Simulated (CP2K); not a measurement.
# WOF4 (SMILES O=[W](F)(F)(F)F): PBE/DZVP-MOLOPT-SR-GTH (core potential)

Aim: the vertical singlet–triplet gap of WOF4 at PBE/DZVP-MOLOPT-SR-GTH (core potential), from 2 runs. 

Program for the calculation: CP2K 2026.2.

4 further runs of the same task are left out: 4 that didn't finish.

**1. The structure to begin with**

WOF4: 6 atoms, total charge 0, spin state singlet. As SMILES, `O=[W](F)(F)(F)F`. The coordinates come from a PBE0-D4/def2-TZVP relaxation.

Bond lengths: O1–W2 1.671 Å, W2–F3 1.848 Å, W2–F4 1.848 Å, W2–F5 1.848 Å, W2–F6 1.848 Å. Angles: O1–W2–F3 105.1°, O1–W2–F4 105.1°, O1–W2–F5 105.1°, O1–W2–F6 105.1°, F3–W2–F4 86.1°, F3–W2–F5 149.8°, F3–W2–F6 86.1°, F4–W2–F5 86.1°, F4–W2–F6 149.8°, F5–W2–F6 86.1°.

**2. A single-point energy at PBE/DZVP-MOLOPT-SR-GTH (core potential)**

Contents of qs.inp:

```
&GLOBAL
   PROJECT qs
   RUN_TYPE ENERGY
   PRINT_LEVEL MEDIUM
&END GLOBAL

&FORCE_EVAL
   METHOD QS
   &DFT
      BASIS_SET_FILE_NAME BASIS_MOLOPT
      POTENTIAL_FILE_NAME GTH_POTENTIALS
      &QS
         METHOD GPW
         EPS_DEFAULT 1.0E-10
      &END QS
      # real-space grids
      &MGRID
         CUTOFF 400
         REL_CUTOFF 50
         NGRIDS 4
      &END MGRID
      &POISSON
         PERIODIC NONE
         POISSON_SOLVER MULTIPOLE
      &END POISSON
      # self-consistent field
      &SCF
         SCF_GUESS ATOMIC
         EPS_SCF 1.0E-06
         MAX_SCF 50
         &OT
            MINIMIZER DIIS
            PRECONDITIONER FULL_SINGLE_INVERSE
         &END OT
         &OUTER_SCF
            EPS_SCF 1.0E-06
            MAX_SCF 8
         &END OUTER_SCF
      &END SCF
      # functional
      &XC
         &XC_FUNCTIONAL PBE
         &END XC_FUNCTIONAL
      &END XC
      &PRINT
         &MOMENTS
            PERIODIC F
            REFERENCE COM
            MAX_MOMENT 1
         &END MOMENTS
         &MO_CUBES
            NLUMO 3
            NHOMO -1
            WRITE_CUBE F
         &END MO_CUBES
         &HIRSHFELD OFF
         &END HIRSHFELD
      &END PRINT
   &END DFT
   &SUBSYS
      &CELL
         ABC 9.6 9.8 9.6
         PERIODIC NONE
      &END CELL
      &COORD
         O     -1.628740    -0.246930    -0.471180
         W     -0.040770    -0.006180    -0.011790
         F     -0.123740     1.167320     1.412930
         F      0.534690     1.440420    -1.006790
         F      0.958650    -1.040750    -1.171390
         F      0.299900    -1.313890     1.248240
      &END COORD
      &TOPOLOGY
         &CENTER_COORDINATES
         &END CENTER_COORDINATES
      &END TOPOLOGY
      &KIND O
         BASIS_SET DZVP-MOLOPT-SR-GTH-q6
         POTENTIAL GTH-PBE-q6
      &END KIND
      &KIND W
         BASIS_SET DZVP-MOLOPT-SR-GTH-q14
         POTENTIAL GTH-PBE-q14
      &END KIND
      &KIND F
         BASIS_SET DZVP-MOLOPT-SR-GTH-q7
         POTENTIAL GTH-PBE-q7
      &END KIND
   &END SUBSYS
&END FORCE_EVAL
```

Launch:

```bash
$ OMP_NUM_THREADS=1 cp2k.psmp -i qs.inp > qs.out 2>&1
```

What it wrote (excerpt; [...] marks lines left out):

```text
CP2K| version string:                                       CP2K version 2026.2
[...]
 GLOBAL| Method name                                                        CP2K
[...]
 GLOBAL| Run type                                                         ENERGY
[...]
 DFT| Spin restricted Kohn-Sham (RKS) calculation                            RKS
 DFT| Multiplicity                                                             1
[...]
 DFT| Charge                                                                   0
[...]
 FUNCTIONAL| PBE:
 QS| Method:                                                                 GPW
[...]
 QS| Density cutoff [a.u.]:                                                200.0
[...]
 QS| Relative density cutoff [a.u.]:                                        25.0
[...]
                             - Atoms:                                          6
[...]
                             - Spherical basis functions:                     91
[...]
 Number of electrons:                                                         48
[...]
     1 OT DIIS     0.80E-01    3.9     0.14983687      -177.2713853933 -1.77E+02
[...]
    14 OT DIIS     0.80E-01    5.5     0.00000083      -181.4322266748 -8.37E-11
  *** SCF run converged in    14 steps ***
[...]
  Overlap energy of the core charge distribution:               0.00000289294326
  Self energy of the core charge distribution:               -401.16589942711715
  Core Hamiltonian energy:                                    106.20819252691994
  Hartree energy:                                             143.27191768636479
  Exchange-correlation energy:                                -29.74644035391935
  Total energy:                                              -181.43222667480850
[...]
                     Mulliken Population Analysis
 #  Atom  Element  Kind  Atomic population                           Net charge
       1     O        1          6.187363                             -0.187363
       2     W        2         12.710134                              1.289866
       3     F        3          7.275370                             -0.275370
       4     F        3          7.275714                             -0.275714
       5     F        3          7.275829                             -0.275829
       6     F        3          7.275590                             -0.275590
 # Total charge                             48.000000                 -0.000000
[...]
  Dipole moment [Debye]
    X=  0.3929170E+00 Y=  0.6070139E-01 Z=  0.1167130E+00  Total=      0.4143554
[...]
 HOMO - LUMO gap [eV] :    5.024669
 ENERGY| Total FORCE_EVAL ( QS ) energy [hartree]           -181.432226674808504
[...]
```

It took 4.4 min on 1 thread of Intel Xeon at 2.70GHz, shared host; peak memory 0.78 GiB.

**3. The triplet at the same level**

Contents of molecule.xyz:

```xyz
6

O     -1.628740    -0.246930    -0.471180
W     -0.040770    -0.006180    -0.011790
F     -0.123740     1.167320     1.412930
F      0.534690     1.440420    -1.006790
F      0.958650    -1.040750    -1.171390
F      0.299900    -1.313890     1.248240
```

Contents of job.inp:

```
&FORCE_EVAL
 METHOD QS
 &DFT
  BASIS_SET_FILE_NAME BASIS_MOLOPT
  POTENTIAL_FILE_NAME GTH_POTENTIALS
  MULTIPLICITY 3
  SPIN_POLARIZED T
  &QS
   METHOD GPW
   EPS_DEFAULT 1.0E-10
  &END QS
  &MGRID
   CUTOFF 400
   REL_CUTOFF 50
   NGRIDS 4
  &END MGRID
  &POISSON
   PERIODIC NONE
   POISSON_SOLVER MULTIPOLE
  &END POISSON
  &SCF
   SCF_GUESS ATOMIC
   EPS_SCF 1.0E-05
   MAX_SCF 40
   &OT
    MINIMIZER CG
    PRECONDITIONER FULL_ALL
   &END OT
   &OUTER_SCF
    EPS_SCF 1.0E-05
    MAX_SCF 5
   &END OUTER_SCF
  &END SCF
  &XC
   &XC_FUNCTIONAL PBE
   &END XC_FUNCTIONAL
  &END XC
  &PRINT
   &MOMENTS
    PERIODIC F
    REFERENCE COM
    MAX_MOMENT 1
   &END MOMENTS
   &MO_CUBES
    NLUMO 2
    NHOMO -1
    WRITE_CUBE F
   &END MO_CUBES
   &HIRSHFELD OFF
   &END HIRSHFELD
  &END PRINT
 &END DFT
 &SUBSYS
  &CELL
   ABC 9.6 9.8 9.6
   PERIODIC NONE
  &END CELL
  &TOPOLOGY
   COORD_FILE_NAME molecule.xyz
   COORD_FILE_FORMAT XYZ
   &CENTER_COORDINATES
   &END CENTER_COORDINATES
  &END TOPOLOGY
  &KIND O
   BASIS_SET DZVP-MOLOPT-SR-GTH-q6
   POTENTIAL GTH-PBE-q6
  &END KIND
  &KIND W
   BASIS_SET DZVP-MOLOPT-SR-GTH-q14
   POTENTIAL GTH-PBE-q14
  &END KIND
  &KIND F
   BASIS_SET DZVP-MOLOPT-SR-GTH-q7
   POTENTIAL GTH-PBE-q7
  &END KIND
 &END SUBSYS
&END FORCE_EVAL
&GLOBAL
 PROJECT job
 RUN_TYPE ENERGY
 PRINT_LEVEL MEDIUM
&END GLOBAL
```

Launch:

```bash
$ OMP_NUM_THREADS=1 cp2k.psmp -i job.inp > job.out 2>&1
```

What it wrote (excerpt; [...] marks lines left out):

```text
CP2K| version string:                                       CP2K version 2026.2
[...]
 GLOBAL| Method name                                                        CP2K
[...]
 GLOBAL| Run type                                                         ENERGY
[...]
 DFT| Spin unrestricted (spin-polarized) Kohn-Sham calculation               UKS
 DFT| Multiplicity                                                             3
[...]
 DFT| Charge                                                                   0
[...]
 FUNCTIONAL| PBE:
 QS| Method:                                                                 GPW
[...]
 QS| Density cutoff [a.u.]:                                                200.0
[...]
 QS| Relative density cutoff [a.u.]:                                        25.0
[...]
                             - Atoms:                                          6
[...]
                             - Spherical basis functions:                     91
[...]
 Number of electrons:                                                         25
[...]
     1 OT CG       0.15E+00    3.0     0.09072077      -177.0780025714 -1.77E+02
[...]
    30 OT CG       0.30E+00    3.2     0.00000942      -181.2419358930 -1.81E-07
  *** SCF run converged in    30 steps ***
[...]
  Overlap energy of the core charge distribution:               0.00000289294326
  Self energy of the core charge distribution:               -401.16589942711715
  Core Hamiltonian energy:                                    106.73045676576064
  Hartree energy:                                             142.99875351796186
  Exchange-correlation energy:                                -29.80524964251980
  Total energy:                                              -181.24193589297124
[...]
  Dipole moment [Debye]
    X=  0.3039454E-01 Y= -0.3347462E-02 Z=  0.1672855E+00  Total=      0.1700573
[...]
 HOMO - LUMO gap [eV] :    0.034044
 ENERGY| Total FORCE_EVAL ( QS ) energy [hartree]           -181.241935892971242
[...]
```

It took 6.5 min on 1 thread of Intel Xeon at 2.70GHz, shared host; peak memory 0.97 GiB.

**4. Results**

At PBE/DZVP-MOLOPT-SR-GTH (core potential):

| quantity | value |
| --- | --- |
| singlet: total energy | -181.43223 Eh |
| singlet: dipole moment | 0.41 D |
| singlet: HOMO energy | -9.90 eV |
| singlet: LUMO energy | -4.87 eV |
| singlet: HOMO–LUMO gap | 5.02 eV |
| triplet: total energy | -181.24194 Eh |
| triplet: dipole moment | 0.17 D |
| triplet: HOMO energy (highest over α and β) | -4.36 eV |
| triplet: ⟨S²⟩ | 2.004 |
| vertical energy of the triplet above the singlet | 5.178 eV |

In words: At this shape the triplet lies 5.18 eV (500 kJ/mol) above the singlet.
